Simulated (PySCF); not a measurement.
**LiGa⁻ at other levels of theory**

What do other methods print for LiGa⁻?

The runs use PySCF 2.14.0; method and basis as typed in the scripts.

4 further runs of the same task are left out: 4 that didn't finish.

### Step 1. Where the work starts

LiGa⁻: 2 atoms, charge -1, spin multiplicity 2.

No contacts short enough for the rule that draws bonds.

### Step 2. The base run

input.py reads:

```python
from pyscf import gto, scf, mcscf

mol = gto.M(
    atom='Li 0 0 0; Ga 0 0 2.978',
    basis='pcseg-2',
    charge=-1,
    spin=1,
    verbose=4,
)
mf = scf.ROHF(mol)
mf = mf.density_fit(auxbasis='def2-universal-jkfit')
mf.kernel()
mc = mcscf.CASCI(mf, 6, 5)
mc.kernel()
mc.analyze()
mf.dip_moment()
print('orbital energies (hartree):', mf.mo_energy[..., max(0, mol.nelec[1]-3):mol.nelec[0]+3].round(4))
```

The run is started by

```sh
$ python input.py
```

The log of the run:

```text
PySCF version 2.14.0

[INPUT] verbose = 4
[INPUT] num. atoms = 2
[INPUT] num. electrons = 35
[INPUT] charge = -1
[INPUT] spin (= nelec alpha-beta = 2S) = 1
[INPUT] symmetry False subgroup None
[INPUT] Mole.unit = angstrom
[INPUT] Symbol           X                Y                Z      unit          X                Y                Z       unit  Magmom
[INPUT]  1 Li     0.000000000000   0.000000000000   0.000000000000 AA    0.000000000000   0.000000000000   0.000000000000 Bohr   0.0
[INPUT]  2 Ga     0.000000000000   0.000000000000   2.978000000000 AA    0.000000000000   0.000000000000   5.627604398955 Bohr   0.0

nuclear repulsion = 16.5256818722498
number of shells = 7
number of NR pGTOs = 144
number of NR cGTOs = 58
basis = pcseg-2
ecp = {}

******** <class 'pyscf.df.df_jk.DFROHF'> ********
method = DFROHF
initial guess = minao
damping factor = 0
level_shift factor = 0
DIIS = <class 'pyscf.scf.diis.CDIIS'>
diis_start_cycle = 1
diis_space = 8
diis_damp = 0
SCF conv_tol = 1e-09
SCF conv_tol_grad = None
SCF max_cycles = 50
direct_scf = False
num. doubly occ = 17  num. singly occ = 1
Set gradient conv threshold to 3.16228e-05
******** <class 'pyscf.df.df.DF'> ********
auxbasis = def2-universal-jkfit
init E= -1930.01630208973

WARN: HOMO -0.00466885228800098 >= LUMO -0.00466885228799995

cycle= 1 E= -1930.64838057156  delta_E= -0.632  |g|= 0.164  |ddm|= 0.901
  HOMO = 0.0727521949250436  LUMO = 0.153513536064267  gap/eV = 2.19763
cycle= 2 E= -1930.66152193644  delta_E= -0.0131  |g|= 0.104  |ddm|= 0.368
  HOMO = 0.0883701352163371  LUMO = 0.153644355284912  gap/eV = 1.77620
cycle= 3 E= -1930.66409905273  delta_E= -0.00258  |g|= 0.0167  |ddm|= 0.0981
  HOMO = 0.087704757092661  LUMO = 0.149324910379653  gap/eV = 1.67677
cycle= 4 E= -1930.66452398243  delta_E= -0.000425  |g|= 0.00418  |ddm|= 0.0762
  HOMO = 0.0868262685697756  LUMO = 0.149445111622648  gap/eV = 1.70395
cycle= 5 E= -1930.66455941337  delta_E= -3.54e-05  |g|= 0.0015  |ddm|= 0.0181
  HOMO = 0.087208116979939  LUMO = 0.14957977759016  gap/eV = 1.69722
cycle= 6 E= -1930.66456642364  delta_E= -7.01e-06  |g|= 0.000414  |ddm|= 0.00971
  HOMO = 0.0870540216511211  LUMO = 0.149590093238252  gap/eV = 1.70169
cycle= 7 E= -1930.66456718485  delta_E= -7.61e-07  |g|= 0.000178  |ddm|= 0.00267
  HOMO = 0.0870929605078281  LUMO = 0.14961417541096  gap/eV = 1.70129
cycle= 8 E= -1930.66456730654  delta_E= -1.22e-07  |g|= 5.09e-05  |ddm|= 0.00113
  HOMO = 0.0870515134255427  LUMO = 0.149611133986896  gap/eV = 1.70233
cycle= 9 E= -1930.6645673156  delta_E= -9.06e-09  |g|= 1.62e-05  |ddm|= 0.00041
  HOMO = 0.0870509058662927  LUMO = 0.149614120859423  gap/eV = 1.70243
cycle= 10 E= -1930.66456731678  delta_E= -1.19e-09  |g|= 6.44e-06  |ddm|= 0.000208
  HOMO = 0.0870492429667866  LUMO = 0.149614350236474  gap/eV = 1.70248
cycle= 11 E= -1930.66456731698  delta_E= -1.95e-10  |g|= 1.32e-06  |ddm|= 0.000111
  HOMO = 0.0870486229035867  LUMO = 0.1496144602278  gap/eV = 1.70250
Extra cycle  E= -1930.66456731698  delta_E= -4.09e-12  |g|= 5.9e-07  |ddm|= 6.21e-06
converged SCF energy = -1930.66456731698

******** <class 'pyscf.mcscf.df.DFCASCI'> ********
CAS (3e+2e, 6o), ncore = 15, nvir = 37
natorb = False
canonicalization = True
sorting_mo_energy = False
******** <class 'pyscf.fci.direct_spin1.FCISolver'> ********
max. cycles = 200
conv_tol = 1e-08
davidson only = False
linear dependence = 1e-12
level shift = 0.001
max iter space = 12
nroots = 1
pspace_size = 400
spin = None
DFCASCI/DFCASSCF: density fitting for JK matrix and 2e integral transformation
Density matrix diagonal elements [1.99225104 1.71234707 0.99767151 0.24056279 0.03089961 0.02626797]
CASCI converged
CASCI E = -1930.68925727697  E(CI) = -2.72586515096441  S^2 = 0.7500000
Natural occ [1.99274755 1.71331352 0.9977556  0.23909983 0.03089961 0.02618388]
Natural orbital (expansion on meta-Lowdin AOs) in CAS space
               #1        #2        #3        #4        #5
0 Li 1s         -0.00570  -0.01157  -0.00000  -0.00200  -0.00000
0 Li 2s          0.24181   0.78512   0.00000   0.40795   0.00000
0 Li 3s         -0.00328  -0.09336  -0.00000  -0.24649   0.00000
0 Li 4s         -0.00170   0.09252   0.00000   0.24616   0.00000
0 Li 2px         0.00000  -0.00000   0.11488  -0.00000   0.36076
0 Li 2py         0.00000  -0.00000  -0.10283  -0.00000   0.40303
0 Li 2pz         0.05139  -0.07416   0.00000  -0.31800  -0.00000
0 Li 3px        -0.00000   0.00000   0.01543  -0.00000   0.10193
0 Li 3py         0.00000  -0.00000  -0.01381  -0.00000   0.11387
0 Li 3pz        -0.00712  -0.07485   0.00000  -0.07041  -0.00000
0 Li 3dxy       -0.00056   0.00133   0.00000  -0.00015  -0.00000
0 Li 3dyz       -0.00000   0.00000  -0.00750   0.00000  -0.00864
0 Li 3dz^2       0.00494   0.00710  -0.00000   0.05355   0.00000
0 Li 3dxz       -0.00000   0.00000   0.00838   0.00000  -0.00774
0 Li 3dx2-y2     0.00006  -0.00015   0.00000   0.00002  -0.00000
1 Ga 1s         -0.00280   0.00019   0.00000  -0.00001   0.00000
1 Ga 2s         -0.01309   0.00074   0.00000   0.00004   0.00000
1 Ga 3s          0.08202  -0.00424  -0.00000   0.00046  -0.00000
1 Ga 4s         -0.96316   0.19075   0.00000   0.08456   0.00000
1 Ga 5s         -0.05836   0.06403   0.00000   0.06369   0.00000
1 Ga 6s         -0.00135  -0.00858   0.00000  -0.00529  -0.00000
1 Ga 2px        -0.00000   0.00000   0.00032  -0.00000   0.00017
1 Ga 2py        -0.00000   0.00000  -0.00029   0.00000   0.00019
1 Ga 2pz        -0.00000  -0.00028   0.00000   0.00016  -0.00000
1 Ga 3px         0.00000  -0.00000  -0.00476   0.00000  -0.00327
1 Ga 3py         0.00000   0.00000   0.00426  -0.00000  -0.00365
1 Ga 3pz         0.00044   0.00440  -0.00000  -0.00411   0.00000
1 Ga 4px         0.00000  -0.00000   0.71491   0.00000   0.49495
1 Ga 4py        -0.00000  -0.00000  -0.63993   0.00000   0.55294
1 Ga 4pz        -0.00510  -0.55359   0.00000   0.70271  -0.00000
1 Ga 5px        -0.00000   0.00000  -0.15162  -0.00000  -0.19342
1 Ga 5py         0.00000   0.00000   0.13572  -0.00000  -0.21608
1 Ga 5pz         0.01559  -0.07427   0.00000   0.28072  -0.00000
1 Ga 6px         0.00000  -0.00000   0.08341   0.00000   0.13908
1 Ga 6py        -0.00000  -0.00000  -0.07466   0.00000   0.15538
1 Ga 6pz         0.01577  -0.04720   0.00000   0.11917  -0.00000
1 Ga 3dxy       -0.00178   0.00047   0.00000   0.00030  -0.00000
1 Ga 3dyz        0.00000  -0.00000  -0.00041  -0.00000   0.00085
1 Ga 3dz^2      -0.00094  -0.00242   0.00000   0.00034  -0.00000
1 Ga 3dxz       -0.00000   0.00000   0.00046  -0.00000   0.00076
1 Ga 3dx2-y2     0.00020  -0.00005  -0.00000  -0.00003   0.00000
1 Ga 4dxy       -0.00018  -0.00164   0.00000  -0.00063  -0.00000
1 Ga 4dyz        0.00000  -0.00000   0.00681  -0.00000  -0.00462
1 Ga 4dz^2       0.00716   0.01375  -0.00000  -0.02281  -0.00000
1 Ga 4dxz       -0.00000   0.00000  -0.00761  -0.00000  -0.00414
1 Ga 4dx2-y2     0.00002   0.00018  -0.00000   0.00007   0.00000
1 Ga 5dxy       -0.00633  -0.00113  -0.00000   0.00026   0.00000
1 Ga 5dyz       -0.00000   0.00000   0.02077   0.00000  -0.05512
1 Ga 5dz^2       0.01184  -0.00279   0.00000  -0.06648  -0.00000
1 Ga 5dxz        0.00000   0.00000  -0.02320   0.00000  -0.04934
1 Ga 5dx2-y2     0.00070   0.00013  -0.00000  -0.00003   0.00000
1 Ga 4f-3       -0.00000  -0.00000  -0.00005   0.00000   0.00159
1 Ga 4f-2        0.00004  -0.00212   0.00000   0.00270  -0.00000
1 Ga 4f-1        0.00000  -0.00000  -0.00099  -0.00000   0.00641
1 Ga 4f+0       -0.00432   0.00307   0.00000   0.01622   0.00000
1 Ga 4f+1        0.00000  -0.00000   0.00111  -0.00000   0.00573
1 Ga 4f+2       -0.00000   0.00024   0.00000  -0.00030  -0.00000
1 Ga 4f+3        0.00000   0.00000  -0.00004  -0.00000  -0.00223
               #6
0 Li 1s         -0.00000
0 Li 2s          0.00000
0 Li 3s         -0.00000
0 Li 4s          0.00000
0 Li 2px         0.69344
0 Li 2py        -0.62071
0 Li 2pz         0.00000
0 Li 3px         0.20097
0 Li 3py        -0.17989
0 Li 3pz         0.00000
0 Li 3dxy       -0.00000
0 Li 3dyz        0.03221
0 Li 3dz^2      -0.00000
0 Li 3dxz       -0.03598
0 Li 3dx2-y2     0.00000
1 Ga 1s          0.00000
1 Ga 2s         -0.00000
1 Ga 3s          0.00000
1 Ga 4s          0.00000
1 Ga 5s         -0.00000
1 Ga 6s          0.00000
1 Ga 2px        -0.00002
1 Ga 2py         0.00002
1 Ga 2pz         0.00000
1 Ga 3px         0.00083
1 Ga 3py        -0.00075
1 Ga 3pz        -0.00000
1 Ga 4px        -0.11239
1 Ga 4py         0.10060
1 Ga 4pz         0.00000
1 Ga 5px         0.04530
1 Ga 5py        -0.04055
1 Ga 5pz        -0.00000
1 Ga 6px         0.01951
1 Ga 6py        -0.01746
1 Ga 6pz        -0.00000
1 Ga 3dxy       -0.00000
1 Ga 3dyz       -0.00111
1 Ga 3dz^2      -0.00000
1 Ga 3dxz        0.00125
1 Ga 3dx2-y2     0.00000
1 Ga 4dxy       -0.00000
1 Ga 4dyz        0.00686
1 Ga 4dz^2      -0.00000
1 Ga 4dxz       -0.00767
1 Ga 4dx2-y2    -0.00000
1 Ga 5dxy        0.00000
1 Ga 5dyz        0.11789
1 Ga 5dz^2      -0.00000
1 Ga 5dxz       -0.13170
1 Ga 5dx2-y2     0.00000
1 Ga 4f-3       -0.00109
1 Ga 4f-2       -0.00000
1 Ga 4f-1       -0.01111
1 Ga 4f+0        0.00000
1 Ga 4f+1        0.01241
1 Ga 4f+2        0.00000
1 Ga 4f+3       -0.00078
<mo_coeff-mcscf|mo_coeff-hf>  1      1        1.00000000
<mo_coeff-mcscf|mo_coeff-hf>  2      2        0.99999998
<mo_coeff-mcscf|mo_coeff-hf>  3      3        1.00000000
<mo_coeff-mcscf|mo_coeff-hf>  4      4        0.99999998
<mo_coeff-mcscf|mo_coeff-hf>  5      5        1.00000000
<mo_coeff-mcscf|mo_coeff-hf>  6      6        0.99999923
<mo_coeff-mcscf|mo_coeff-hf>  7      7        0.99999983
<mo_coeff-mcscf|mo_coeff-hf>  8      8        0.99999900
<mo_coeff-mcscf|mo_coeff-hf>  9      9        0.99999983
<mo_coeff-mcscf|mo_coeff-hf>  10     10       1.00000000
<mo_coeff-mcscf|mo_coeff-hf>  11     11       0.99974462
<mo_coeff-mcscf|mo_coeff-hf>  12     12       0.99999983
<mo_coeff-mcscf|mo_coeff-hf>  13     13       1.00000000
<mo_coeff-mcscf|mo_coeff-hf>  14     14       0.99999983
<mo_coeff-mcscf|mo_coeff-hf>  15     15       0.99974458
<mo_coeff-mcscf|mo_coeff-hf>  16     16       1.00000000
<mo_coeff-mcscf|mo_coeff-hf>  17     17       1.00000000
<mo_coeff-mcscf|mo_coeff-hf>  18     18       1.00000000
<mo_coeff-mcscf|mo_coeff-hf>  19     19       1.00000000
<mo_coeff-mcscf|mo_coeff-hf>  20     20       1.00000000
<mo_coeff-mcscf|mo_coeff-hf>  21     21       1.00000000
<mo_coeff-mcscf|mo_coeff-hf>  22     22       0.99991650
<mo_coeff-mcscf|mo_coeff-hf>  23     23       0.99997008
<mo_coeff-mcscf|mo_coeff-hf>  24     24       0.99977123
<mo_coeff-mcscf|mo_coeff-hf>  25     25       0.99983709
<mo_coeff-mcscf|mo_coeff-hf>  26     26       0.99994707
<mo_coeff-mcscf|mo_coeff-hf>  27     27       0.99990369
<mo_coeff-mcscf|mo_coeff-hf>  28     28       0.99991916
<mo_coeff-mcscf|mo_coeff-hf>  29     29       0.99876103
<mo_coeff-mcscf|mo_coeff-hf>  30     30       0.99994011
<mo_coeff-mcscf|mo_coeff-hf>  31     31       0.99999795
<mo_coeff-mcscf|mo_coeff-hf>  32     32       0.99882442
<mo_coeff-mcscf|mo_coeff-hf>  33     33       0.99998343
<mo_coeff-mcscf|mo_coeff-hf>  34     34       0.99998643
<mo_coeff-mcscf|mo_coeff-hf>  35     35       0.99995382
<mo_coeff-mcscf|mo_coeff-hf>  36     36       0.99998267
<mo_coeff-mcscf|mo_coeff-hf>  37     37       0.99999963
<mo_coeff-mcscf|mo_coeff-hf>  38     38       0.99999950
<mo_coeff-mcscf|mo_coeff-hf>  39     39       0.99997883
<mo_coeff-mcscf|mo_coeff-hf>  40     40       0.99997847
<mo_coeff-mcscf|mo_coeff-hf>  41     41       0.99996592
<mo_coeff-mcscf|mo_coeff-hf>  42     42       0.99998698
<mo_coeff-mcscf|mo_coeff-hf>  43     43       0.99998734
<mo_coeff-mcscf|mo_coeff-hf>  44     44       0.99997977
<mo_coeff-mcscf|mo_coeff-hf>  45     45       0.99998033
<mo_coeff-mcscf|mo_coeff-hf>  46     46       0.99995930
<mo_coeff-mcscf|mo_coeff-hf>  47     47       0.99998298
<mo_coeff-mcscf|mo_coeff-hf>  48     48       0.99998408
<mo_coeff-mcscf|mo_coeff-hf>  49     49       0.99984085
<mo_coeff-mcscf|mo_coeff-hf>  50     50       0.99999888
<mo_coeff-mcscf|mo_coeff-hf>  51     51       0.99999968
<mo_coeff-mcscf|mo_coeff-hf>  52     52       0.99998947
<mo_coeff-mcscf|mo_coeff-hf>  53     53       0.99986278
<mo_coeff-mcscf|mo_coeff-hf>  54     54       0.99998701
<mo_coeff-mcscf|mo_coeff-hf>  55     55       0.99998816
<mo_coeff-mcscf|mo_coeff-hf>  56     56       0.99999681
<mo_coeff-mcscf|mo_coeff-hf>  57     57       0.99999993
<mo_coeff-mcscf|mo_coeff-hf>  58     58       0.99999994
** Largest CI components **
  [alpha occ-orbitals] [beta occ-orbitals]            CI coefficient
  [0 1 2]              [0 1]                           0.908586287798
  [0 1 2]              [0 3]                           0.121132566123
  [0 1 3]              [0 2]                           0.174575890855
  [0 2 3]              [0 3]                           0.303263489890
  [0 2 4]              [0 4]                           0.115979033111
 ** Mulliken pop on meta-lowdin orthogonal AOs  **
 ** Mulliken pop  **
pop of  0 Li 1s           1.99989
pop of  0 Li 2s           1.21333
pop of  0 Li 3s           0.02949
pop of  0 Li 4s           0.02918
pop of  0 Li 2px          0.02978
pop of  0 Li 2py          0.02566
pop of  0 Li 2pz          0.03890
pop of  0 Li 3px          0.00162
pop of  0 Li 3py          0.00144
pop of  0 Li 3pz          0.01090
pop of  0 Li 3dxy         0.00000
pop of  0 Li 3dyz         0.00009
pop of  0 Li 3dz^2        0.00082
pop of  0 Li 3dxz         0.00011
pop of  0 Li 3dx2-y2      0.00000
pop of  1 Ga 1s           1.99998
pop of  1 Ga 2s           1.99977
pop of  1 Ga 3s           1.99909
pop of  1 Ga 4s           1.92563
pop of  1 Ga 5s           0.01537
pop of  1 Ga 6s           0.00096
pop of  1 Ga 2px          1.99999
pop of  1 Ga 2py          1.99999
pop of  1 Ga 2pz          1.99999
pop of  1 Ga 3px          1.99981
pop of  1 Ga 3py          1.99980
pop of  1 Ga 3pz          1.99983
pop of  1 Ga 4px          0.51797
pop of  1 Ga 4py          0.41843
pop of  1 Ga 4pz          0.64334
pop of  1 Ga 5px          0.02421
pop of  1 Ga 5py          0.01993
pop of  1 Ga 5pz          0.02884
pop of  1 Ga 6px          0.00760
pop of  1 Ga 6py          0.00636
pop of  1 Ga 6pz          0.00776
pop of  1 Ga 3dxy         1.99998
pop of  1 Ga 3dyz         1.99998
pop of  1 Ga 3dz^2        1.99997
pop of  1 Ga 3dxz         1.99998
pop of  1 Ga 3dx2-y2      2.00000
pop of  1 Ga 4dxy         0.00001
pop of  1 Ga 4dyz         0.00005
pop of  1 Ga 4dz^2        0.00055
pop of  1 Ga 4dxz         0.00006
pop of  1 Ga 4dx2-y2      0.00000
pop of  1 Ga 5dxy         0.00009
pop of  1 Ga 5dyz         0.00089
pop of  1 Ga 5dz^2        0.00136
pop of  1 Ga 5dxz         0.00107
pop of  1 Ga 5dx2-y2      0.00000
pop of  1 Ga 4f-3         0.00000
pop of  1 Ga 4f-2         0.00001
pop of  1 Ga 4f-1         0.00001
pop of  1 Ga 4f+0         0.00012
pop of  1 Ga 4f+1         0.00001
pop of  1 Ga 4f+2         0.00000
pop of  1 Ga 4f+3         0.00000
 ** Mulliken atomic charges  **
charge of    0Li =     -0.38122
charge of    1Ga =     -0.61878
Mulliken spin population analysis on meta-Lowdin AOs:
 ** Mulliken pop on meta-lowdin orthogonal AOs  **
 ** Mulliken pop  **
pop of  0 Li 1s          -0.00001
pop of  0 Li 2s          -0.11002
pop of  0 Li 3s          -0.00777
pop of  0 Li 4s          -0.00769
pop of  0 Li 2px          0.01605
pop of  0 Li 2py          0.01286
pop of  0 Li 2pz         -0.00712
pop of  0 Li 3px          0.00052
pop of  0 Li 3py          0.00042
pop of  0 Li 3pz         -0.00191
pop of  0 Li 3dxy         0.00000
pop of  0 Li 3dyz         0.00006
pop of  0 Li 3dz^2       -0.00008
pop of  0 Li 3dxz         0.00007
pop of  0 Li 3dx2-y2      0.00000
pop of  1 Ga 1s           0.00000
pop of  1 Ga 2s           0.00000
pop of  1 Ga 3s           0.00002
pop of  1 Ga 4s          -0.00375
pop of  1 Ga 5s          -0.00149
pop of  1 Ga 6s          -0.00002
pop of  1 Ga 2px          0.00000
pop of  1 Ga 2py          0.00000
pop of  1 Ga 2pz          0.00000
pop of  1 Ga 3px          0.00002
pop of  1 Ga 3py          0.00002
pop of  1 Ga 3pz          0.00001
pop of  1 Ga 4px          0.47441
pop of  1 Ga 4py          0.38012
pop of  1 Ga 4pz          0.18960
pop of  1 Ga 5px          0.02133
pop of  1 Ga 5py          0.01709
pop of  1 Ga 5pz          0.01130
pop of  1 Ga 6px          0.00647
pop of  1 Ga 6py          0.00519
pop of  1 Ga 6pz          0.00288
pop of  1 Ga 3dxy        -0.00000
pop of  1 Ga 3dyz         0.00000
pop of  1 Ga 3dz^2        0.00000
pop of  1 Ga 3dxz         0.00000
pop of  1 Ga 3dx2-y2     -0.00000
pop of  1 Ga 4dxy        -0.00000
pop of  1 Ga 4dyz         0.00004
pop of  1 Ga 4dz^2        0.00015
pop of  1 Ga 4dxz         0.00005
pop of  1 Ga 4dx2-y2     -0.00000
pop of  1 Ga 5dxy         0.00000
pop of  1 Ga 5dyz         0.00051
pop of  1 Ga 5dz^2        0.00004
pop of  1 Ga 5dxz         0.00064
pop of  1 Ga 5dx2-y2      0.00000
pop of  1 Ga 4f-3         0.00000
pop of  1 Ga 4f-2         0.00000
pop of  1 Ga 4f-1         0.00000
pop of  1 Ga 4f+0        -0.00001
pop of  1 Ga 4f+1         0.00000
pop of  1 Ga 4f+2         0.00000
pop of  1 Ga 4f+3         0.00000
 ** Mulliken atomic charges  **
charge of    0Li =      3.10463
charge of    1Ga =     29.89537
spop of 0 Li 1s        -0.00001
spop of 0 Li 2s        -0.11002
spop of 0 Li 3s        -0.00777
spop of 0 Li 4s        -0.00769
spop of 0 Li 2px        0.01605
spop of 0 Li 2py        0.01286
spop of 0 Li 2pz       -0.00712
spop of 0 Li 3px        0.00052
spop of 0 Li 3py        0.00042
spop of 0 Li 3pz       -0.00191
spop of 0 Li 3dxy       0.00000
spop of 0 Li 3dyz       0.00006
spop of 0 Li 3dz^2     -0.00008
spop of 0 Li 3dxz       0.00007
spop of 0 Li 3dx2-y2    0.00000
spop of 1 Ga 1s         0.00000
spop of 1 Ga 2s         0.00000
spop of 1 Ga 3s         0.00002
spop of 1 Ga 4s        -0.00375
spop of 1 Ga 5s        -0.00149
spop of 1 Ga 6s        -0.00002
spop of 1 Ga 2px        0.00000
spop of 1 Ga 2py        0.00000
spop of 1 Ga 2pz        0.00000
spop of 1 Ga 3px        0.00002
spop of 1 Ga 3py        0.00002
spop of 1 Ga 3pz        0.00001
spop of 1 Ga 4px        0.47441
spop of 1 Ga 4py        0.38012
spop of 1 Ga 4pz        0.18960
spop of 1 Ga 5px        0.02133
spop of 1 Ga 5py        0.01709
spop of 1 Ga 5pz        0.01130
spop of 1 Ga 6px        0.00647
spop of 1 Ga 6py        0.00519
spop of 1 Ga 6pz        0.00288
spop of 1 Ga 3dxy      -0.00000
spop of 1 Ga 3dyz       0.00000
spop of 1 Ga 3dz^2      0.00000
spop of 1 Ga 3dxz       0.00000
spop of 1 Ga 3dx2-y2   -0.00000
spop of 1 Ga 4dxy      -0.00000
spop of 1 Ga 4dyz       0.00004
spop of 1 Ga 4dz^2      0.00015
spop of 1 Ga 4dxz       0.00005
spop of 1 Ga 4dx2-y2   -0.00000
spop of 1 Ga 5dxy       0.00000
spop of 1 Ga 5dyz       0.00051
spop of 1 Ga 5dz^2      0.00004
spop of 1 Ga 5dxz       0.00064
spop of 1 Ga 5dx2-y2    0.00000
spop of 1 Ga 4f-3       0.00000
spop of 1 Ga 4f-2       0.00000
spop of 1 Ga 4f-1       0.00000
spop of 1 Ga 4f+0      -0.00001
spop of 1 Ga 4f+1       0.00000
spop of 1 Ga 4f+2       0.00000
spop of 1 Ga 4f+3       0.00000
Mulliken atomic spins:
spin of  0Li =     -0.10463
spin of  1Ga =      1.10463

WARN: System has nonzero charge -1; the dipole moment is origin-dependent.
Location of origin: [0. 0. 0.]

Dipole moment(X, Y, Z, Debye): -0.00000,  0.00000, -6.86065
orbital energies (hartree): [-0.9972 -0.2621 -0.0152  0.087   0.1496  0.1608  0.1967]
```

It took 1.7 s on 1 thread, shared host.

It gives: E(SCF) = -1930.664567 Eh, 11 cycles, E(CAS) − E(SCF) = -0.02469 Eh.

The bond length is a typed value, not an optimised one. The dipole of an ion depends on the origin.

Natural occupations of the active orbitals: 1.99, 1.71, 1.00, 0.24, 0.03, 0.03. 2 lie more than 0.1 from a whole number, so several configurations matter.

(Part 1 of 2 ends here.)
